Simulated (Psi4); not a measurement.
# ZrO2 (zirconia): HSE06/def2-TZVP (core potential)


The calculation is run with Psi4 1.11.

1 further run of the same task is left out (set aside as unsound or not needed).

## 1. Starting point

ZrO2 has 3 atoms, charge 0, and is taken as a singlet. As SMILES, `[O]=[Zr]=[O]`. Geometry: relaxed at PBE0-D4/def2-TZVP.

Bond lengths: O1–Zr2 1.761 Å, Zr2–O3 1.761 Å. Angles: O1–Zr2–O3 107.9°.

## 2. Energy and gradient at HSE06/def2-TZVP (core potential)

Contents of job.dat:

```
memory 1600 mb

molecule mol {
  O      0.654500     1.252500     0.388400
  Zr     0.348500    -0.481700     0.351800
  O     -1.003000    -0.770800    -0.740100
  symmetry c1
  no_reorient
  no_com
}

set reference rks
set puream true
set e_convergence 1e-09
set d_convergence 1e-08
set scf_type pk
set dft_radial_points 99
set dft_spherical_points 590

e_tot, wfn = gradient("hse06/def2-TZVP", return_wfn=True)
oeprop(wfn, "DIPOLE", "LOWDIN_CHARGES", "MULLIKEN_CHARGES", title="HSE06")
```

Run with:

```console
$ psi4 -n 1 job.dat job.out
```

job.out (excerpt; [...] marks lines left out):

```text
[...]
    !!!  WARNING: ECP capability is in beta. Please check occupations closely.  !!!
[...]
  Running in c1 symmetry.
[...]
  Nuclear repulsion =   69.572827701783439
[...]
  Multiplicity = 1
[...]
  Nalpha       = 14
  Nbeta        = 14
[...]
    Number of basis functions: 102
[...]
   @RKS iter   1:  -196.60044815632432    3.70924e-02   1.43318e-02 ADIIS/DIIS
[...]
   @RKS iter  13:  -197.45231845217387   -8.02913e-11   2.96315e-09 DIIS
[...]
    Orbital Energies [Eh]
    ---------------------
    Doubly Occupied:
       1A    -19.126288     2A    -19.126285     3A     -2.113235
       4A     -1.273926     5A     -1.263135     6A     -1.247355
       7A     -0.826245     8A     -0.810702     9A     -0.316535
      10A     -0.303268    11A     -0.296255    12A     -0.279368
      13A     -0.263350    14A     -0.233889
[...]
  @RKS Final Energy:  -197.45231845217387
   => Energetics <=
    Nuclear Repulsion Energy =             69.5728277017834387
    One-Electron Energy =                -426.1844886552396474
    Two-Electron Energy =                 177.1352806254456027
    DFT Exchange-Correlation Energy =     -17.9759381241633029
    Empirical Dispersion Energy =           0.0000000000000000
    VV10 Nonlocal Energy =                  0.0000000000000000
    Total Energy =                       -197.4523184521738699
[...]
  -Total Gradient:
     Atom            X                  Y                   Z
    ------   -----------------  -----------------  -----------------
       1       -0.000287258942    -0.002129816969     0.000028980249
       2       -0.001366779090     0.001876705963    -0.001378035563
       3        0.001662071103     0.000241929523     0.001357154721
[...]
 Multipole Moments:
 ------------------------------------------------------------------------------------
     Multipole            Electronic (a.u.)      Nuclear  (a.u.)        Total (a.u.)
 ------------------------------------------------------------------------------------
 L = 1.  Multiply by 2.5417464519 to convert [e a0] to [Debye]
 Dipole X            :         -1.0636050            2.6342782            1.5706732
 Dipole Y            :          1.4700907           -3.6411243           -2.1710336
 Dipole Z            :         -1.0753341            2.6607344            1.5854003
 Magnitude           :                                                    3.1135021
[...]
  Mulliken Charges: (a.u.)
   Center  Symbol    Alpha    Beta     Spin     Total
       1     O     4.31501  4.31501  0.00000 -0.63002
       2    ZR     5.36999  5.36999  0.00000  1.26003
       3     O     4.31501  4.31501  0.00000 -0.63001
   Total alpha = 14.00000, Total beta = 14.00000, Total charge = -0.00000
  Lowdin Charges: (a.u.)
   Center  Symbol    Alpha    Beta     Spin     Total
       1     O     4.18653  4.18653  0.00000 -0.37305
       2    ZR     5.62695  5.62695  0.00000  0.74609
       3     O     4.18652  4.18652  0.00000 -0.37304
[...]
```

Run time: 57 s. Hardware: 1 thread of Intel Xeon Platinum 8259CL at 2.50GHz (Skylake/Cascade Lake), shared host; peak memory 0.73 GiB.

## 3. The triplet: a single-point energy at UHSE06/def2-TZVP (core potential)

Contents of job.json:

```json
{
  "schema_name": "qcschema_input",
  "schema_version": 1,
  "molecule": {
    "schema_name": "qcschema_molecule",
    "schema_version": 2,
    "symbols": ["O", "Zr", "O"],
    "geometry": [1.23682575, 2.36688197, 0.73396963, 0.65856955, -0.91028107, 0.66480565, -1.8953953, -1.4566009, -1.3985863],
    "molecular_charge": 0,
    "molecular_multiplicity": 3,
    "fix_symmetry": "c1"
  },
  "driver": "energy",
  "model": {
    "method": "hse06",
    "basis": "def2-TZVP"
  },
  "keywords": {
    "reference": "uks",
    "puream": true,
    "e_convergence": 1e-09,
    "d_convergence": 1e-08,
    "scf_type": "pk",
    "dft_radial_points": 99,
    "dft_spherical_points": 590,
    "maxiter": 100
  }
}
```

Run with:

```console
$ psi4 --qcschema job.json -n 1 --memory 1600MB
```

stdout (excerpt; [...] marks lines left out):

```text
[...]
    !!!  WARNING: ECP capability is in beta. Please check occupations closely.  !!!
[...]
  Running in c1 symmetry.
[...]
  Nuclear repulsion =   69.572827836937932
[...]
  Multiplicity = 3
[...]
  Nalpha       = 15
  Nbeta        = 13
[...]
    Number of basis functions: 102
[...]
   @UKS iter   1:  -196.99155502711164   -2.58144e-01   9.59332e-03 ADIIS/DIIS
[...]
   @UKS iter  21:  -197.37848391979659    1.62288e-11   8.07325e-09 DIIS
[...]
   @S^2 Observed:                2.027581499E+00
[...]
    Orbital Energies [Eh]
    ---------------------
    Alpha Occupied:
       1A    -19.225136     2A    -19.225129     3A     -2.149264
       4A     -1.322486     5A     -1.299673     6A     -1.274158
       7A     -0.924186     8A     -0.905979     9A     -0.428136
      10A     -0.378044    11A     -0.368018    12A     -0.363235
      13A     -0.353419    14A     -0.341281    15A     -0.175890
    Alpha Virtual:
      16A     -0.095616    17A     -0.089656    18A     -0.027815
      19A     -0.022680    20A     -0.006308    21A      0.017242
      22A      0.026652    23A      0.048107    24A      0.080470
      25A      0.108389    26A      0.129569    27A      0.133424
[...]
  @UKS Final Energy:  -197.37848391979659
   => Energetics <=
    Nuclear Repulsion Energy =             69.5728278369379325
    One-Electron Energy =                -424.4426976733196852
    Two-Electron Energy =                 175.3718470667382689
    DFT Exchange-Correlation Energy =     -17.8804611501530744
    Empirical Dispersion Energy =           0.0000000000000000
    VV10 Nonlocal Energy =                  0.0000000000000000
    Total Energy =                       -197.3784839197965937
[...]
 Multipole Moments:
 ------------------------------------------------------------------------------------
     Multipole            Electronic (a.u.)      Nuclear  (a.u.)        Total (a.u.)
 ------------------------------------------------------------------------------------
 L = 1.  Multiply by 2.5417464519 to convert [e a0] to [Debye]
 Dipole X            :         13.0800192          -12.0894937            0.9905254
 Dipole Y            :        -12.8409333           11.8685603           -0.9723730
 Dipole Z            :         -0.0000001            0.0000000           -0.0000001
 Magnitude           :                                                    1.3880382
[...]
```

The result, in JSON:

```text
{
 "driver": "energy",
 "model": {
  "method": "hse06",
  "basis": "def2-TZVP"
 },
 "success": true,
 "return_result": -197.3784839197966,
 "properties": {
  "calcinfo_nbasis": 102,
  "calcinfo_nmo": 102,
  "calcinfo_nalpha": 15,
  "calcinfo_nbeta": 13,
  "calcinfo_natom": 3,
  "nuclear_repulsion_energy": 69.57282783693793,
  "return_energy": -197.3784839197966,
  "scf_one_electron_energy": -424.4426976733197,
  "scf_two_electron_energy": 175.37184706673827,
  "scf_xc_energy": -17.880461150153074,
  "scf_dipole_moment": [0.9905254242355301, -0.9723730220166242, -1.1647174951843568e-07],
  "scf_total_energy": -197.3784839197966,
  "scf_iterations": 21
 }
}
```

It took 63 s on 1 thread of Intel Xeon Platinum 8259CL at 2.50GHz (Skylake/Cascade Lake), shared host; peak memory 0.72 GiB.

## 4. What came out

Level: HSE06/def2-TZVP (core potential).

| quantity | value |
| --- | --- |
| singlet: total energy | -197.45232 Eh |
| singlet: dipole moment | 7.91 D |
| singlet: HOMO energy | -6.36 eV |
| singlet: LUMO energy | -3.27 eV |
| singlet: HOMO–LUMO gap | 3.10 eV |
| singlet: largest force on an atom | 0.139 eV/Å |
| triplet: total energy | -197.37848 Eh |
| triplet: dipole moment | 3.53 D |
| triplet: HOMO energy (highest over α and β) | -4.79 eV |
| triplet: ⟨S²⟩ | 2.028 |
| vertical energy of the triplet above the singlet | 2.009 eV |

At this shape the triplet lies 2.01 eV (46 kcal/mol) above the singlet.
